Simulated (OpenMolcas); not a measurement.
# C8H8O (SMILES Oc1ccc(C=C)cc1), step by step, part 3 of 4

OpenMolcas 26.06. The steps go on from the part before.

## 5. The energy along one coordinate at SC-NEVPT2(2,2)/ANO-RCC-VDZ (DKH2, RICD fitting, pt2 variant SC-NEVPT2) (run 4)

File step4.inp:

```
>>> EXPORT MOLCAS_PRINT=2
>>> COPY $CurrDir/step2.RasOrb $Project.RasOrb
>>> ForEach K in (1, 2, 3, 4, 5, 6, 7, 8, 9)

&GATEWAY
  Coord = $CurrDir/point$K.xyz
  Basis = ANO-RCC-VDZ
  Group = NoSym
  RICD

&SEWARD

&RASSCF
  FileOrb = $Project.RasOrb
  Spin = 1
  Nactel = 2 0 0
  Inactive = 31
  Ras2 = 2
  OrbListing = Nothing
  OrbAppear = Compact

&CASPT2
  SC-NEVPT2
  Frozen = 9
>>> EndDo
```

Run with:

```
$ export MOLCAS_MEM=1860
$ pymolcas step4.inp > step4.log
```

The program printed:

```text
--- Start Module: gateway ---

                                              &GATEWAY

                       available to each process: 1.9 GB of memory, 1 thread

++    Symmetry information:
      ---------------------

                    Character Table for C1

                             E
                    a        1  x, y, xy, Rz, z, xz, Ry, yz, Rx, I
--

++    Basis set information:
      ----------------------

      Basis set label: O.ANO-RCC...3S2P.

      Electronic valence basis set:
      ------------------
      Associated Effective Charge   8.000000 au
      Associated Actual Charge      8.000000 au
      Nuclear Model: Point charge

      Shell  nPrim  nBasis  Cartesian Spherical Contaminant
         s      14       3        X
         p       9       2        X

      Basis set label: C.ANO-RCC...3S2P.

      Electronic valence basis set:
      ------------------
      Associated Effective Charge   6.000000 au
      Associated Actual Charge      6.000000 au
      Nuclear Model: Point charge

      Shell  nPrim  nBasis  Cartesian Spherical Contaminant
         s      14       3        X
         p       9       2        X

      Basis set label: H.ANO-RCC...2S.

      Electronic valence basis set:
      ------------------
      Associated Effective Charge   1.000000 au
      Associated Actual Charge      1.000000 au
      Nuclear Model: Point charge

      Shell  nPrim  nBasis  Cartesian Spherical Contaminant
         s       8       2        X
--

++    Molecular structure info:
      -------------------------

                    ************************************************
                    **** Cartesian Coordinates / bohr, angstrom ****
                    ************************************************

     Center  Label                x              y              z                     x              y              z
        1      O1               5.063234      -1.432881       3.445725              2.679348      -0.758248       1.823399
        2      C2               2.948177      -0.835614       2.132743              1.560108      -0.442188       1.128599
        3      C3               2.882566      -0.787729      -0.497075              1.525388      -0.416848      -0.263041
[... 13 lines of this table left out ...]
       17      H17              0.847727      -0.295360       5.537425              0.448598      -0.156298       2.930279

                    *************************************************
                    **** InterNuclear Distances / bohr, angstrom ****
                    *************************************************

     Atom centers         bohr        angstrom
   10 H10       1 O1      1.816398        0.961197
   15 H15       7 C7      2.046005        1.082699
   17 H17       9 C9      2.046815        1.083128
[... 57 lines of this table left out ...]
    7 C7        4 C4      5.470643        2.894940
--

            Nuclear Potential Energy            404.09952188 au

--- Stop Module: gateway /rc=_RC_ALL_IS_WELL_ ---

--- Start Module: seward ---

                                              &SEWARD

                       available to each process: 1.9 GB of memory, 1 thread

               SEWARD will generate:
                  Multipole Moment integrals up to order  2
                  Kinetic Energy integrals
                  Nuclear Attraction integrals (point charge)
                  One-Electron Hamiltonian integrals
                  Velocity integrals
                  Relativistic Douglas-Kroll-Hess integrals:
                    - Parametrization         : EXP
                    - DKH order of Hamiltonian: 2
                    - DKH order of Properties : 0
                         - multipole moment operators
                         - electric potential operators
                         - contact operators
                  Orbital angular momentum around (  0.2932  -0.0850   0.3865 )
                  Velocity quadrupole around (  0.2932  -0.0850   0.3865 )
                  Atomic mean-field integrals
                  RI decomposed two-electron repulsion integrals stored Cholesky style
                   - acCD auxiliary basis
                   - CD Threshold:   1.00E-04

                   Integrals are discarded if absolute value <: 1.00E-14
                   Integral cutoff threshold is set to       <: 1.00E-16

            Nuclear Potential Energy            404.09952188 au

      Basis set specifications :
      Symmetry species         a
      Basis functions           97

--- Stop Module: seward /rc=_RC_ALL_IS_WELL_ ---
--- Module seward spent 3 seconds ---

--- Start Module: rasscf ---

                                              &RASSCF

                       available to each process: 1.9 GB of memory, 1 thread

      Header of the ONEINT file:
      --------------------------

      OrdInt status: non-squared

      Cartesian coordinates in angstrom:
      -----------------------------------------------------
      No.  Label        X            Y            Z
      -----------------------------------------------------
       1   O1         2.67934800  -0.75824800   1.82339900
       2   C2         1.56010800  -0.44218800   1.12859900
       3   C3         1.52538800  -0.41684800  -0.26304100
[... 13 lines of this table left out ...]
      17   H17        0.44859800  -0.15629800   2.93027900
      -----------------------------------------------------
      Nuclear repulsion energy =  404.09952188

++    Wave function specifications:
      -----------------------------

[... 64 lines left out ...]
                                         RASSCF iterations: Energy and convergence statistics
[... 22 lines left out ...]
      conf/sym  11     Coeff  Weight
[... 24 lines left out ...]
      Final state energy(ies):
[... 97 lines left out ...]
      Spin density orbitals for root   1 are written to the SPDORB.1 file
[... 93 lines left out ...]
      Reference energy:        -382.5381457062
[... 16 lines left out ...]
      Total energy:            -383.3411889981
[... 248 lines left out ...]
      Convergence after 12 iterations
[... 16 lines left out ...]
      Natural orbitals and occupation numbers for root  1
[... 23 lines left out ...]
::    RASSCF root number  1 Total energy:   -382.56416196
[... 106 lines left out ...]
 ###    WARNING: User changed nr of frozen orbitals.                         ###
[... 84 lines left out ...]
      Total energy:            -383.3665489833
[... 15 lines left out ...]
      Reference weight:           0.75090
[... 254 lines left out ...]
      Note: transformation to natural orbitals
[... 12 lines left out ...]
      *                                                    Final results                                                     *
[... 20 lines left out ...]
      Von Neumann Entropy (Root   1) =  0.08718
[... 151 lines left out ...]
      Imaginary shift                            0.00
[... 40 lines left out ...]
      Reference weight:           0.74992
[... 27 lines left out ...]
::    SC-NEVPT2 Root  1     Total energy:   -383.36179258
[... 243 lines left out ...]
      printout of CI-coefficients larger than  0.05 for root  1
[... 12 lines left out ...]
++    Final optimization conditions:
[... 51 lines left out ...]
      Dipole Moment (debye):
[... 135 lines left out ...]
 Compute H0 matrices for state    1
[... 29 lines left out ...]
  FINAL SC-NEVPT2 RESULT:
[... 174 lines left out ...]
      Nuclear repulsion energy =  380.95557507
[... 90 lines left out ...]
      energy=    -382.481233
[... 15 lines left out ...]
      RASSCF energy for state  1                   -382.48123261
[... 106 lines left out ...]
      Natural orbitals for root   1 are written to the RASORB.1 file
[... 92 lines left out ...]
  FINAL PC-NEVPT2 RESULT:
[... 15 lines left out ...]
      Reference energy:        -382.4812326103
[... 241 lines left out ...]
                                         RASSCF iterations: Energy and convergence statistics
[... 22 lines left out ...]
      conf/sym  11     Coeff  Weight
[... 24 lines left out ...]
      Final state energy(ies):
[... 97 lines left out ...]
      Spin density orbitals for root   1 are written to the SPDORB.1 file
[... 93 lines left out ...]
      Reference energy:        -382.4339197024
[... 16 lines left out ...]
      Total energy:            -383.2308473541
[... 248 lines left out ...]
      Convergence after 10 iterations
[... 16 lines left out ...]
      Natural orbitals and occupation numbers for root  1
[... 23 lines left out ...]
::    RASSCF root number  1 Total energy:   -382.40384839
[... 106 lines left out ...]
 ###    WARNING: User changed nr of frozen orbitals.                         ###
[... 84 lines left out ...]
      Total energy:            -383.1945732643
[... 15 lines left out ...]
      Reference weight:           0.74925
[... 253 lines left out ...]
      Note: transformation to natural orbitals
[... 12 lines left out ...]
      *                                                    Final results                                                     *
[... 20 lines left out ...]
      Von Neumann Entropy (Root   1) =  0.95465
[... 151 lines left out ...]
      Imaginary shift                            0.00
[... 40 lines left out ...]
      Reference weight:           0.75033
[... 27 lines left out ...]
::    SC-NEVPT2 Root  1     Total energy:   -383.17677580
[... 243 lines left out ...]
      printout of CI-coefficients larger than  0.05 for root  1
[... 12 lines left out ...]
++    Final optimization conditions:
[... 51 lines left out ...]
      Dipole Moment (debye):
[... 11 lines left out ...]
      LoProp population analysis for root number:  1
      -----------------------------------------------

++    LoProp analysis:
      ----------------

++    Static properties:
      ------------------

      LoProp Charges per center

                   O1       C2       C3       C4       C5       C6       C7       C8       C9       H10
      Nuclear      8.0000   6.0000   6.0000   6.0000   6.0000   6.0000   6.0000   6.0000   6.0000   1.0000
      Electronic  -8.4837  -5.7719  -6.1759  -6.0987  -6.0222  -6.1003  -6.2494  -6.0993  -6.1375  -0.6718

      Total       -0.4837   0.2281  -0.1759  -0.0987  -0.0222  -0.1003  -0.2494  -0.0993  -0.1375   0.3282

                   H11      H12      H13      H14      H15      H16      H17
      Nuclear      1.0000   1.0000   1.0000   1.0000   1.0000   1.0000   1.0000
      Electronic  -0.8965  -0.8830  -0.8829  -0.8847  -0.8827  -0.8830  -0.8766

      Total        0.1035   0.1170   0.1171   0.1153   0.1173   0.1170   0.1234
--

      Natural Bond Order analysis for root number:  1

++    Natural Bond Order analysis
      ---------------------------
      Based on LoProp computed density
      -------------------------------------------------------------------------------------
      Atom A       Atom B       Bond Order
      -------------------------------------------------------------------------------------
      NBO located      0.999 non-bonded electrons on atom O1
      NBO located      0.999 non-bonded electrons on atom C2
      NBO located      0.999 non-bonded electrons on atom C3
      NBO located      1.000 non-bonded electrons on atom C4
      NBO located      0.999 non-bonded electrons on atom C5
      NBO located      0.999 non-bonded electrons on atom C6
      NBO located      1.000 non-bonded electrons on atom C7
      NBO located      1.000 non-bonded electrons on atom C8
      NBO located      0.999 non-bonded electrons on atom C9
      The remaining   28.589 electrons are to be considered as diffuse
--

--

      Average orbitals are written to the RASORB file
      Natural orbitals for root   1 are written to the RASORB.1 file
      Spin density orbitals for root   1 are written to the SPDORB.1 file

--- Stop Module: rasscf /rc=_RC_ALL_IS_WELL_ ---
--- Module rasscf spent 4 seconds ---

--- Start Module: caspt2 ---

                                              &CASPT2

                       available to each process: 1.9 GB of memory, 1 thread

 ###############################################################################
 ###    WARNING: User changed nr of frozen orbitals.                         ###
 ###############################################################################

++    Wave function specifications:
      -----------------------------

      Number of closed shell electrons          44
      Number of electrons in active shells       2
      Max number of holes in RAS1 space          0
      Max number of electrons in RAS3 space      0
      Number of inactive orbitals               22
      Number of active orbitals                  2
      Number of secondary orbitals              64
      Spin quantum number                      0.0
      State symmetry                             1
      Number of CSFs                             3
      Number of CASSCF root(s) available         1
      NEVPT2 state passed to geometry opt.       1
      A file JOBMIX will be created
      This is a CASSCF or RASSCF reference function
--

++    Orbital specifications:
      -----------------------

      Symmetry species                           1
                                                 a
      Frozen orbitals                            9
      Inactive orbitals                         22
      Active orbitals                            2
      Secondary orbitals                        64
      Deleted orbitals                           0
      Number of basis functions                 97
--

++    NEVPT2 specifications:
      ----------------------

      Type of calculation                        SS-NEVPT2
      Internal contraction for energies          partially and strongly contracted
                                                 (PC-NEVPT2 and SC-NEVPT2)
      Denominator threshold for SC-NEVPT2        1.00E-09
      Fock operator                              state-specific
      0th-order Hamiltonian                      DYALL
      IPEA shift                                 0.00
      Real shift                                 0.00
      Imaginary shift                            0.00
      The input orbitals will be transformed to quasi-canonical
--

--------------------------------------------------------------------------------
 Estimated memory requirements:
  POLY3 :                   250070
  RHS:                     1333456
  SIGMA :                  1302480
  PRPCTL:                        0
 Available workspace:    232483786

++ NEVPT2 computation for group   1

********************************************************************************
 Multi-State initialization phase begins for group   1
--------------------------------------------------------------------------------
********************************************************************************
 Compute H0 matrices for state    1
--------------------------------------------------------------------------------
--------------------------------------------------------------------------------
 H0 matrices have been computed.

********************************************************************************
  NEVPT2 EQUATION SOLUTION
--------------------------------------------------------------------------------

  Total nr of NEVPT2 parameters:
   Before reduction:     1255310
   After  reduction:     1242249

 Variance of |WF0>:       2.1224669582
-----------------------------------------------------------------------------------------------------------------------------

  FINAL PC-NEVPT2 RESULT:

      Reference energy:        -382.3885441902
      E2 (Non-variational):      -0.7836077626
      E2 (Variational):          -0.7836077626
      Total energy:            -383.1721519529
      Residual norm:              0.0000000000
      Reference weight:           0.75095

      Contributions to the PC-NEVPT2 correlation energy
      Active & Virtual Only:         -0.0000173580
      One Inactive Excited:          -0.0444149427
      Two Inactive Excited:          -0.7391754619

  FINAL SC-NEVPT2 RESULT:

      Reference energy:        -382.3885441902
      E2 (Non-variational):      -0.7835676032
      E2 (Variational):          -0.7835676032
      Total energy:            -383.1721117934
      Residual norm:              0.0000000000
      Reference weight:           0.75103

      Contributions to the SC-NEVPT2 correlation energy
      Active & Virtual only:         -0.0000173903
      One Inactive Excited:          -0.0443751977
      Two Inactive Excited:          -0.7391750151

   (Skip denominator check etc. with SC-NEVPT2 wavefunction)

   (Skipping property calculation,
    use PROP keyword to activate)
--

  Total SC-NEVPT2 energies:
::    SC-NEVPT2 Root  1     Total energy:   -383.17211179

  A NEW JOBIPH FILE NAMED 'JOBMIX' IS PREPARED.
********************************************************************************
--- Stop Module: caspt2 /rc=_RC_ALL_IS_WELL_ ---
--- Module caspt2 spent 1 second ---

>>> END FOREACH

.##################.
.# Happy landing! #.
.##################.

    Timing: Wall=93.91 User=85.25 System=7.37
```

Wall time 95 s (1 thread of AMD EPYC 7R43 (Zen 3), shared host); peak memory 0.081 GiB.

The scan, from its lowest point:

```csv
C6–C5 (Å),energy (kJ/mol)
1.315,66.4
1.461,0.0
1.607,12.3
1.826,91.0
2.118,220.9
2.483,356.1
2.922,452.2
3.506,498.1
4.382,510.3
```

[end of part 3 of 4]
